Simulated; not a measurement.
# A Ga vacancy in wurtzite GaN, 95 atoms, charge 0

Wanted: path and barrier of the jump (PBEsol and HSE06).

Method: density functional theory, PAW datasets, plane waves.

### Step 1. Starting point

95 atoms (47 Ga, 48 N); a = 9.548 Å, b = 11.025 Å, c = 10.371 Å, α = 90.00°, β = 90.00°, γ = 90.00°. All atoms were shaken off their sites by about 0.02 Å along each axis. Defect site 1: (0.500, 0.417, 0.500). Starting moments add up to 1 μB.

Steps to follow: (2) PBEsol relaxation at the single k point (¼, ¼, ¼), on 1 × NVIDIA H100 80GB HBM3 with 4 threads of AMD EPYC 7R13; (3) HSE06 single point at the single k point (¼, ¼, ¼), on 1 × NVIDIA H100 80GB HBM3 with 4 threads of AMD EPYC 7R13; (4) PBEsol band at the single k point (¼, ¼, ¼), on 1 × NVIDIA H100 80GB HBM3 with 4 threads of AMD EPYC 7R13; (5) HSE06 single point at the single k point (¼, ¼, ¼), on 1 × NVIDIA H100 80GB HBM3 with 4 threads of AMD EPYC 7R13.

### Step 2. Relaxing the atoms with PBEsol

File in.yaml:

```yaml
crystal:
  lattice:
    - [9.548238, 0.000000, 0.000000]
    - [0.000000, 11.025355, 0.000000]
    - [0.000000, 0.000000, 10.371236]
  atoms:
    - { symbol: Ga, position: [0.166481, 0.083777, 0.248190] }
    - { symbol: Ga, position: [0.162714, 0.081088, 0.749722] }
    - { symbol: Ga, position: [0.000832, 0.332330, 0.249000] }
    - { symbol: Ga, position: [0.002449, 0.330440, 0.753663] }
    - { symbol: Ga, position: [0.502307, 0.085051, 0.250098] }
    - { symbol: Ga, position: [0.505808, 0.083153, 0.750618] }
    - { symbol: Ga, position: [0.333339, 0.335423, 0.249072] }
    - { symbol: Ga, position: [0.324700, 0.329803, 0.749913] }
    - { symbol: Ga, position: [0.164038, 0.583571, 0.251789] }
    - { symbol: Ga, position: [0.166825, 0.582998, 0.750094] }
    - { symbol: Ga, position: [0.996417, 0.832410, 0.248149] }
    - { symbol: Ga, position: [0.998557, 0.829119, 0.748241] }
    - { symbol: Ga, position: [0.833674, 0.088151, 0.250077] }
    - { symbol: Ga, position: [0.834074, 0.081107, 0.748133] }
    - { symbol: Ga, position: [0.667785, 0.330154, 0.251360] }
    - { symbol: Ga, position: [0.669597, 0.335729, 0.750699] }
    - { symbol: Ga, position: [0.495145, 0.582744, 0.248924] }
    - { symbol: Ga, position: [0.500469, 0.581245, 0.748133] }
    - { symbol: Ga, position: [0.331871, 0.831516, 0.251194] }
    - { symbol: Ga, position: [0.336122, 0.831500, 0.749259] }
    - { symbol: Ga, position: [0.833465, 0.583360, 0.250121] }
    - { symbol: Ga, position: [0.833505, 0.581428, 0.749866] }
    - { symbol: Ga, position: [0.666075, 0.832898, 0.247750] }
    - { symbol: Ga, position: [0.664981, 0.833720, 0.748546] }
    - { symbol: Ga, position: [0.999100, 0.165191, 0.500562] }
    - { symbol: Ga, position: [0.000271, 0.166341, 0.999422] }
    - { symbol: Ga, position: [0.333115, 0.168031, 0.500276] }
    - { symbol: Ga, position: [0.331174, 0.162712, 0.998625] }
    - { symbol: Ga, position: [0.167196, 0.415554, 0.498872] }
    - { symbol: Ga, position: [0.162437, 0.413148, 0.000140] }
    - { symbol: Ga, position: [0.996611, 0.668533, 0.501532] }
    - { symbol: Ga, position: [0.996815, 0.669244, 0.001395] }
    - { symbol: Ga, position: [0.668454, 0.167170, 0.500462] }
    - { symbol: Ga, position: [0.665697, 0.167253, 0.001910] }
    - { symbol: Ga, position: [0.498259, 0.413320, 0.998132] }
    - { symbol: Ga, position: [0.332045, 0.668277, 0.496688] }
    - { symbol: Ga, position: [0.333537, 0.668221, 0.999526] }
    - { symbol: Ga, position: [0.166504, 0.917087, 0.500430] }
    - { symbol: Ga, position: [0.164382, 0.914837, 0.002197] }
    - { symbol: Ga, position: [0.833905, 0.417514, 0.499807] }
    - { symbol: Ga, position: [0.831715, 0.416827, 0.000839] }
    - { symbol: Ga, position: [0.665488, 0.667238, 0.501235] }
    - { symbol: Ga, position: [0.667652, 0.668884, 0.999468] }
    - { symbol: Ga, position: [0.501249, 0.917490, 0.498654] }
    - { symbol: Ga, position: [0.503219, 0.918041, 0.998275] }
    - { symbol: Ga, position: [0.834717, 0.915866, 0.498320] }
    - { symbol: Ga, position: [0.835660, 0.918033, 0.998882] }
    - { symbol: N, position: [0.002586, 0.168914, 0.186118] }
    - { symbol: N, position: [0.000429, 0.164211, 0.688927] }
    - { symbol: N, position: [0.330823, 0.165612, 0.191527] }
    - { symbol: N, position: [0.336013, 0.167759, 0.686538] }
    - { symbol: N, position: [0.164856, 0.417185, 0.189025] }
    - { symbol: N, position: [0.168593, 0.414357, 0.688142] }
    - { symbol: N, position: [0.002311, 0.664620, 0.191543] }
    - { symbol: N, position: [0.000958, 0.665785, 0.684082] }
    - { symbol: N, position: [0.668097, 0.168380, 0.188143] }
    - { symbol: N, position: [0.670903, 0.170090, 0.686438] }
    - { symbol: N, position: [0.499126, 0.414694, 0.186948] }
    - { symbol: N, position: [0.500999, 0.416036, 0.690423], spin: 0.25 }
    - { symbol: N, position: [0.334262, 0.666049, 0.190488] }
    - { symbol: N, position: [0.327814, 0.667910, 0.690666] }
    - { symbol: N, position: [0.165171, 0.917130, 0.184956] }
    - { symbol: N, position: [0.164485, 0.917389, 0.687198] }
    - { symbol: N, position: [0.834222, 0.419040, 0.185383] }
    - { symbol: N, position: [0.837735, 0.414026, 0.689544] }
    - { symbol: N, position: [0.664436, 0.668219, 0.188745] }
    - { symbol: N, position: [0.667292, 0.670482, 0.688492] }
    - { symbol: N, position: [0.500123, 0.916104, 0.188893] }
    - { symbol: N, position: [0.501117, 0.918819, 0.686524] }
    - { symbol: N, position: [0.832068, 0.916114, 0.186724] }
    - { symbol: N, position: [0.832256, 0.917979, 0.688116] }
    - { symbol: N, position: [0.165149, 0.081062, 0.440223] }
    - { symbol: N, position: [0.167694, 0.081922, 0.939111] }
    - { symbol: N, position: [0.999312, 0.332363, 0.436812] }
    - { symbol: N, position: [0.998304, 0.334735, 0.939422] }
    - { symbol: N, position: [0.499922, 0.083058, 0.437324] }
    - { symbol: N, position: [0.498553, 0.082253, 0.938747] }
    - { symbol: N, position: [0.334036, 0.335212, 0.437960], spin: 0.25 }
    - { symbol: N, position: [0.336824, 0.332912, 0.936066] }
    - { symbol: N, position: [0.168029, 0.582420, 0.438052] }
    - { symbol: N, position: [0.163917, 0.581733, 0.937223] }
    - { symbol: N, position: [0.001778, 0.831525, 0.439705] }
    - { symbol: N, position: [0.998304, 0.836188, 0.938477] }
    - { symbol: N, position: [0.832371, 0.085597, 0.440070] }
    - { symbol: N, position: [0.832118, 0.081716, 0.940709] }
    - { symbol: N, position: [0.667778, 0.332565, 0.438496], spin: 0.25 }
    - { symbol: N, position: [0.669404, 0.333459, 0.935990] }
    - { symbol: N, position: [0.500448, 0.585658, 0.438649], spin: 0.25 }
    - { symbol: N, position: [0.496712, 0.583527, 0.938228] }
    - { symbol: N, position: [0.329162, 0.832242, 0.437611] }
    - { symbol: N, position: [0.331599, 0.832483, 0.935523] }
    - { symbol: N, position: [0.833656, 0.583074, 0.440453] }
    - { symbol: N, position: [0.834704, 0.585188, 0.935488] }
    - { symbol: N, position: [0.662053, 0.831887, 0.439210] }
    - { symbol: N, position: [0.668042, 0.832859, 0.941914] }
  symmetry: { detect: false }
kpoints:
  mp_grid: { grid: [1, 1, 1], shift: [0.25, 0.25, 0.25] }
hamiltonian:
  xc: pbesol
magnetization:
  spin_polarized: true
scf:
  occupations: { method: fermi_dirac, width: 0.01 }
relax:
  f_tol: 0.03
  max_steps: 80
  escape_saddle: false
  adjacent_minimum: "off"
output:
  forces: true
  eigenvalues: true
  populations: true
```

Run with:

```bash
$ dft run in.yaml --threads 4 --pin off --max-ram 42750MiB --runs-dir r --events-out ev --progress --plain --backend cuda --devices 0, --max-vram 37GiB
```

Log:

```text
Pseudopotentials: kind: paw
Functional definition: PBEsol
  exchange = pbesol_x
  correlation = pbesol_c
Crystal: 95 atoms, lattice volume = 1091.808 Å³
Basis set: ecut = 420 eV, 21341 PW (Γ), exchange–correlation on 128×150×144 points (8 copies of the dense FFT grid, shifted against one another)
Bands: 521, of which v1, the nominal top of the filled ones, is band 426 counted from 1 (425 counted from 0)
Symmetry: 1 space group operations
k-points: 1
Non-local potential: Ga, projectors of the file, l = 0: 2, l = 1: 2, l = 2: 3, l = 3: 1
Non-local potential: N, projectors of the file, l = 0: 2, l = 1: 2, l = 2: 1
PAW form: soft (Blöchl's): semilocal exchange-correlation on the pseudo side does not see the compensation charge
PAW frozen core: Ga, regenerated for the run's functional, and the local potential with it (the file was generated under x = pbe(κ = 0.804, μ = 0.2195149727645171), c = pbe(β = 0.06672455060314922))
PAW frozen core: N, regenerated for the run's functional, and the local potential with it (the file was generated under x = pbe(κ = 0.804, μ = 0.2195149727645171), c = pbe(β = 0.06672455060314922))
PAW one-centre angular grid: Ga, 590 points (default); XC on 64 Gauss nodes
PAW one-centre angular grid: N, 110 points (default); XC on 64 Gauss nodes
Initial density: superposition of atomic densities (chi_scale 0.1, normalization cell, long waves kept (reshape's long-wave potential 0.25 eV rms))
Starting moments: Σ|m| = 1 μB on 4 of 95 sites
Initial wavefunctions: pseudopotential atomic-orbital guess
Functional: x = pbesol(κ = 0.804, μ = 0.12345679012345678), c = pbesol(β = 0.046)
SCF iter   1: F=—  HF=-194170.490536 eV  |F-HF|=—  |Δ(HF+E_count)|=         —  Δρ=4.91e-2 (↑4.84e-2 ↓4.91e-2)  dr2=9.63e1  dr2_m=7.74e-1  M=2.778 μB ∫|m|=2.826 μB  β_m=1.00  ethr=3.10e-3  ⟨swp⟩=6.0  Hψ=3590  notcnv=0
preconditioner: auto → Resta (q_TF=auto, 2.617 Å⁻¹)  ε∞=4.8  [insulator: Δε(μ)=0.042 eV  Ē_g=16.720 eV  σ=0.010 eV  W_gap=0.78  n_scr=330 (ndim 8)  ℏωp=32.8 eV  f_vac=0.001  D(μ)=19.71/eV (n_scr^D=102)  ε∞_Penn≈4.8]
spin=Collinear: Resta preconditioning applied to the charge; magnetization (m = ρ↑ − ρ↓) channel mixes plain (no charge-response kernel on spin).
SCF iter   2: F=—  HF=-194152.328358 eV  |F-HF|=—  |Δ(HF+E_count)|=    1.82e1  Δρ=2.84e-2 (↑2.83e-2 ↓2.84e-2)  dr2=2.98e1  dr2_m=4.03e-2  M=3.000 μB ∫|m|=3.163 μB  β_m=1.00  ethr=3.10e-3  ⟨swp⟩=2.0  Hψ=1448  notcnv=0  defer=180
SCF iter   3: F=—  HF=-194145.275740 eV  |F-HF|=—  |Δ(HF+E_count)|=    7.05e0  Δρ=1.33e-2 (↑1.33e-2 ↓1.33e-2)  dr2=4.13e0  dr2_m=3.70e-3  M=3.000 μB ∫|m|=3.210 μB  β_m=0.30  ethr=3.10e-3  ⟨swp⟩=3.0  Hψ=1573  notcnv=0  defer=179
SCF iter   4: F=—  HF=-194144.373623 eV  |F-HF|=—  |Δ(HF+E_count)|=   9.02e-1  Δρ=3.20e-3 (↑3.06e-3 ↓3.20e-3)  dr2=3.58e-1  dr2_m=2.03e-3  M=3.000 μB ∫|m|=3.222 μB  β_m=0.30  ethr=4.85e-4  ⟨swp⟩=2.0  Hψ=1430  notcnv=0  defer=182
SCF iter   5: F=—  HF=-194144.394426 eV  |F-HF|=—  |Δ(HF+E_count)|=   2.08e-2  Δρ=2.15e-3 (↑1.98e-3 ↓2.15e-3)  dr2=1.03e-1  dr2_m=2.13e-3  M=3.000 μB ∫|m|=3.241 μB  β_m=0.30  ethr=4.20e-5  ⟨swp⟩=2.0  Hψ=1292  notcnv=0  defer=182
SCF iter   6: F=—  HF=-194144.443555 eV  |F-HF|=—  |Δ(HF+E_count)|=   4.91e-2  Δρ=1.37e-3 (↑1.24e-3 ↓1.37e-3)  dr2=3.38e-2  dr2_m=1.86e-3  M=3.000 μB ∫|m|=3.247 μB  β_m=0.30  ethr=1.21e-5  ⟨swp⟩=2.0  Hψ=1632  notcnv=0  defer=182
SCF iter   7: F=—  HF=-194144.464623 eV  |F-HF|=—  |Δ(HF+E_count)|=   2.11e-2  Δρ=4.37e-4 (↑4.37e-4 ↓2.74e-4)  dr2=1.88e-3  dr2_m=8.37e-4  M=3.000 μB ∫|m|=3.256 μB  β_m=0.30  ethr=3.97e-6  ⟨swp⟩=2.0  Hψ=1630  notcnv=0  defer=182
SCF iter   8: F=—  HF=-194144.467998 eV  |F-HF|=—  |Δ(HF+E_count)|=   3.38e-3  Δρ=3.11e-4 (↑3.11e-4 ↓2.37e-4)  dr2=5.02e-4  dr2_m=5.64e-4  M=3.000 μB ∫|m|=3.263 μB  β_m=0.30  ethr=2.21e-7  ⟨swp⟩=2.0  Hψ=1715  notcnv=0  defer=182
SCF iter   9: F=—  HF=-194144.470118 eV  |F-HF|=—  |Δ(HF+E_count)|=   2.12e-3  Δρ=2.13e-4 (↑2.13e-4 ↓1.90e-4)  dr2=1.41e-4  dr2_m=3.49e-4  M=3.000 μB ∫|m|=3.269 μB  β_m=0.30  ethr=5.90e-8  ⟨swp⟩=2.0  Hψ=1625  notcnv=0  defer=182
SCF iter  10: F=—  HF=-194144.471187 eV  |F-HF|=—  |Δ(HF+E_count)|=   1.07e-3  Δρ=1.58e-4 (↑1.43e-4 ↓1.58e-4)  dr2=2.65e-5  dr2_m=2.16e-4  M=3.000 μB ∫|m|=3.274 μB  β_m=0.30  ethr=1.65e-8  ⟨swp⟩=2.0  Hψ=1714  notcnv=0  defer=182
Mixer restart at iter 10: flushing history
spin-set hold released at iteration 10 (site moments contracting): the magnetisation degrees of freedom join the quasi-Newton model from the next iteration; the mixer history was flushed
SCF iter  11: F=—  HF=-194144.471615 eV  |F-HF|=—  |Δ(HF+E_count)|=   4.29e-4  Δρ=1.27e-4 (↑1.11e-4 ↓1.27e-4)  dr2=2.10e-5  dr2_m=1.35e-4  M=3.000 μB ∫|m|=3.278 μB  β_m=0.65  ethr=2.64e-9  ⟨swp⟩=12.0  Hψ=4707  notcnv=0
SCF iter  12: F=—  HF=-194144.472097 eV  |F-HF|=—  |Δ(HF+E_count)|=   4.82e-4  Δρ=2.67e-5 (↑2.37e-5 ↓2.67e-5)  dr2=1.99e-5  dr2_m=2.21e-6  M=3.000 μB ∫|m|=3.291 μB  β_m=0.60  ethr=2.46e-9  ⟨swp⟩=6.5  Hψ=4248  notcnv=0
SCF iter  13: F=—  HF=-194144.472096 eV  |F-HF|=—  |Δ(HF+E_count)|=   1.26e-6  Δρ=1.46e-5 (↑9.71e-6 ↓1.46e-5)  dr2=3.46e-6  dr2_m=1.16e-6  M=3.000 μB ∫|m|=3.292 μB  β_m=0.73  ethr=2.34e-9  ⟨swp⟩=4.0  Hψ=3182  notcnv=0
SCF iter  14: F=-194144.472097 eV  HF=-194144.472098 eV  |F-HF|=5.41e-7  |Δ(HF+E_count)|=   1.63e-6  Δρ=6.09e-6 (↑6.09e-6 ↓3.64e-6)  dr2=8.83e-7  dr2_m=1.07e-7  M=3.000 μB ∫|m|=3.293 μB  ethr=4.06e-10  ⟨swp⟩=3.0  Hψ=2075  notcnv=0
SCF 1 converged in 14 iterations: F = -194144.472097 eV  dr2 = 8.83e-7
relax step   1: F+E_penalty+E_count = -194144.47209705 eV  Δ(F+E_penalty+E_count) = +0.000e0 eV  max|allowed force component| = 1.649e0 eV/Å  Δτ_max = 0.0000 Å  (14 SCF iters, dr2 threshold 2.25e-5 eV, accepted)
[... 10 lines left out ...]
relax step   2: F+E_penalty+E_count = -194145.53802354 eV  Δ(F+E_penalty+E_count) = -1.066e0 eV  max|allowed force component| = 1.082e0 eV/Å  Δτ_max = 0.1265 Å  (6 SCF iters, dr2 threshold 1.00e-4 eV, accepted)
[... 2 lines left out ...]
relax step   3: F+E_penalty+E_count = -194145.93861032 eV  Δ(F+E_penalty+E_count) = -4.006e-1 eV  max|allowed force component| = 6.745e-2 eV/Å  Δτ_max = 0.0860 Å  (6 SCF iters, dr2 threshold 7.31e-5 eV, accepted)
[... 10 lines left out ...]
relax step   4: F+E_penalty+E_count = -194145.94079749 eV  Δ(F+E_penalty+E_count) = -2.187e-3 eV  max|allowed force component| = 4.562e-2 eV/Å  Δτ_max = 0.0076 Å  (8 SCF iters, accepted)
[... 12 lines left out ...]
relax step   5: F+E_penalty+E_count = -194145.94110549 eV  Δ(F+E_penalty+E_count) = -3.080e-4 eV  max|allowed force component| = 1.941e-2 eV/Å  Δτ_max = 0.0087 Å  (8 SCF iters, accepted)
SCF converged after 8 iterations
Magnetization: 3.0000 μB (427.0000 up, 424.0000 down)
Absolute magnetization: 3.3291 μB (∫|ρ↑−ρ↓|, with the PAW one-centre terms)
Spin contamination: 0.0154 ħ² per cell (⟨S²⟩ above its minimum at these occupations)
Per-site moments (μB) at R_I (Å): [(1.0092417036627817e-5, 0.8028068550247579), (-7.853888119507416e-5, 0.8018084896679644), (-3.2251538374726846e-5, 0.8026190156657453), (-0.00017864102671994326, 0.8006342858448378), (0.00022244523376119775, 0.8020461522920193), (3.645169223506506e-5, 0.8017569606410954), (0.0028824037244318075, 0.7883668374340076), (0.0022203446754168817, 0.7854750084041597), (0 [...]
Free energy (F): -194145.941105 eV
Harris-Foulkes:  -194145.941105 eV  (|F-HF|=7.80e-9)
Internal energy: -194145.941105 eV  (E = F + TS)
E sigma→0 (E₀):  -194145.941105 eV
Fermi energy:    9.447255 eV
--- Per-component energies (eV) ---
  E_band       = -507.543368
  E_kinetic    = 11719.010153
  E_local      = -93829.404649  (includes V_loc(G=0)·N_el)
  E_nonlocal   = 22396.964996
  E_hartree    = 43064.982510
  E_xc         = -6057.559346
  E_vxc        = -6362.839705  (∫ρ·V_xc dr)
  E_paw        = -97691.895412  (= ΣΔE_a)
  E_vpaw       = -20561.243161  (= ΣTr[D̂ρ^β])
  E_aug_tail   = 0.002348  (compensation charges beyond the density's cutoff)
  E_ewald      = -73789.950408
  E_core_change = 41.908701  (= ΣΔE_core)
  E_smearing   = -0.000000  (= −TS)
  E_closure    = -0.000000  (closes the sum)
  Σ components = -194145.941105   (vs F -194145.941105, Δ=0.00e0)
--- Forces (eV/Å), atoms counted from 1 ---
  atom   1  Ga    -0.00354340     0.00444983    -0.00049768
  atom   2  Ga    -0.00071213     0.00215393    -0.00040016
[... 4 atoms left out ...]
  atom   7  Ga    -0.00105437     0.00077470    -0.01385271
  atom   8  Ga    -0.01076002    -0.00753149     0.00108472
[... 6 atoms left out ...]
  atom  15  Ga     0.00158412    -0.00150591    -0.01101120
  atom  16  Ga     0.01310681    -0.00936915     0.00145765
[... 1 atom left out ...]
  atom  18  Ga     0.00104998     0.01381743     0.00039102
[... 8 atoms left out ...]
  atom  27  Ga     0.00095494    -0.01941517     0.01065903
[... 1 atom left out ...]
  atom  29  Ga    -0.01384655     0.01016048     0.00906009
[... 3 atoms left out ...]
  atom  33  Ga    -0.00263629    -0.01088021     0.00794868
[... 8 atoms left out ...]
  atom  42  Ga     0.01215407     0.00414735     0.00787547
[... 16 atoms left out ...]
  atom  59  N      0.00031128    -0.00055412     0.00970329
[... 18 atoms left out ...]
  atom  78  N     -0.00201894    -0.00052267    -0.00106145
[... 7 atoms left out ...]
  atom  86  N      0.00459370     0.00020551     0.00099317
[... 1 atom left out ...]
  atom  88  N     -0.00345474     0.00362257    -0.00261947
[... 7 atoms left out ...]
  max |Σ_I F_I| component: 3.53e-5 eV/Å
--- Band table (eV) ---
  k-point 0 ↑: bands = [... 413 lower levels ..., "8.3762", "8.4101", "8.4616", "8.4910", "8.5470", "8.6189", "8.6832", "8.7551", "8.7982", "8.8382", "8.8676", "8.9561", "9.1224", "9.2183", "12.2797", "13.3234", "13.5055", "13.5432", "13.6264", "13.7968", "13.8976", "13.9655", "14.1160", "14.1252", ... 84 higher levels ...]
[... 1 line left out ...]
--- Relaxed structure (5 steps of the walk, 5 accepted, 0 SCFs on fresh bases) ---
  F+E_penalty+E_count = -194145.94110549 eV   max|allowed force component| = 1.941e-2 eV/Å
  atoms:
    - { symbol: Ga, position: [0.16683232355776073, 0.08348990242014316, 0.24998641543209754] }
    - { symbol: Ga, position: [0.16593507028934995, 0.08299234499491875, 0.7499644930259978] }
[... 4 atoms left out ...]
    - { symbol: Ga, position: [0.33417832675690623, 0.3337326804375047, 0.24917763129969325] }
[... 7 atoms left out ...]
    - { symbol: Ga, position: [0.6656468053638431, 0.33358687601544434, 0.24977163395348057] }
[... 2 atoms left out ...]
    - { symbol: Ga, position: [0.49969923175167846, 0.584820034074427, 0.7480135746698086] }
[... 8 atoms left out ...]
    - { symbol: Ga, position: [0.33482354894827154, 0.16563682294120033, 0.5008376742017013] }
[... 1 atom left out ...]
    - { symbol: Ga, position: [0.166779757674308, 0.4185538870968394, 0.501074620511753] }
[... 29 atoms left out ...]
    - { symbol: N, position: [0.49961860657673246, 0.41650556506791464, 0.7063024280495812] }
[... 18 atoms left out ...]
    - { symbol: N, position: [0.3174714095556224, 0.3253923282421032, 0.4325985928335845] }
[... 7 atoms left out ...]
    - { symbol: N, position: [0.6812960289732487, 0.32556118763799463, 0.43277299988872525] }
[... 1 atom left out ...]
    - { symbol: N, position: [0.4994773847971608, 0.5987870795911843, 0.43249927381342634] }
[... 7 atoms left out; the next input holds them all, rounded ...]
--- Löwdin populations: 95 sites ---
  site symbol       q [e]    m [muB]
     0     Ga     12.2509    -0.0022
     1     Ga     12.2522    -0.0007
[... 4 atoms left out ...]
     6     Ga     12.2477    -0.0150
[... 7 atoms left out ...]
    14     Ga     12.2487    -0.0140
[... 2 atoms left out ...]
    17     Ga     12.2474    -0.0157
[... 8 atoms left out ...]
    26     Ga     12.2466    -0.0153
[... 1 atom left out ...]
    28     Ga     12.2475    -0.0145
[... 29 atoms left out ...]
    58      N      5.5577     0.6321
[... 18 atoms left out ...]
    77      N      5.5571     0.6382
[... 7 atoms left out ...]
    85      N      5.5778     0.5790
[... 1 atom left out ...]
    87      N      5.5653     0.6102
[... 7 atoms left out ...]
  spilling = 0.002132 (of n_electrons = 851.000000)
```

Run time: 17 s. Hardware: 1 × NVIDIA H100 80GB HBM3 with 4 threads of AMD EPYC 7R13, shared host; peak host memory 1.7 GiB.

The walk:

| accepted step | energy change (eV) | largest force component (eV/Å) | SCF cycles |
| --- | --- | --- | --- |
| 1 | 0.000 | 1.649 | 14 |
| 2 | -1.066 | 1.082 | 6 |
| 3 | -1.467 | 0.067 | 6 |
| 4 | -1.469 | 0.046 | 8 |
| 5 | -1.469 | 0.019 | 8 |

Largest shifts, less the median shift:

```
atom  shift (Å)      dx      dy      dz
 N78      0.197  -0.155  -0.108  -0.056
 N59      0.165  -0.010   0.005   0.165
 N86      0.164   0.132  -0.077  -0.059
 N88      0.158  -0.006   0.145  -0.064
 Ga8      0.076   0.067   0.028  -0.022
 N57      0.066  -0.038  -0.050   0.020
 N94      0.056   0.052   0.019  -0.009
 Ga4      0.056  -0.024   0.030  -0.040
```

The shell about the vacant site (Å):

```
atom  before (Å)  after (Å)  own shift (Å)
 N86       1.957      2.119          0.162
 N88       1.968      2.126          0.158
 N78       1.931      2.130          0.200
 N59       1.977      2.141          0.165
Ga40       3.188      3.166          0.026
Ga16       3.192      3.171          0.050
Ga18       3.150      3.172          0.040
Ga15       3.181      3.173          0.046
```

At the single k point (¼, ¼, ¼) the filled levels end at 9.218 eV and the empty ones begin at 9.676 eV, a spacing of 0.46 eV.

Where the spin sits (Löwdin, μB): N78 +0.64, N59 +0.63, N88 +0.61, N86 +0.58, N74 +0.11, N72 +0.06.

[end of part 1 of 4]
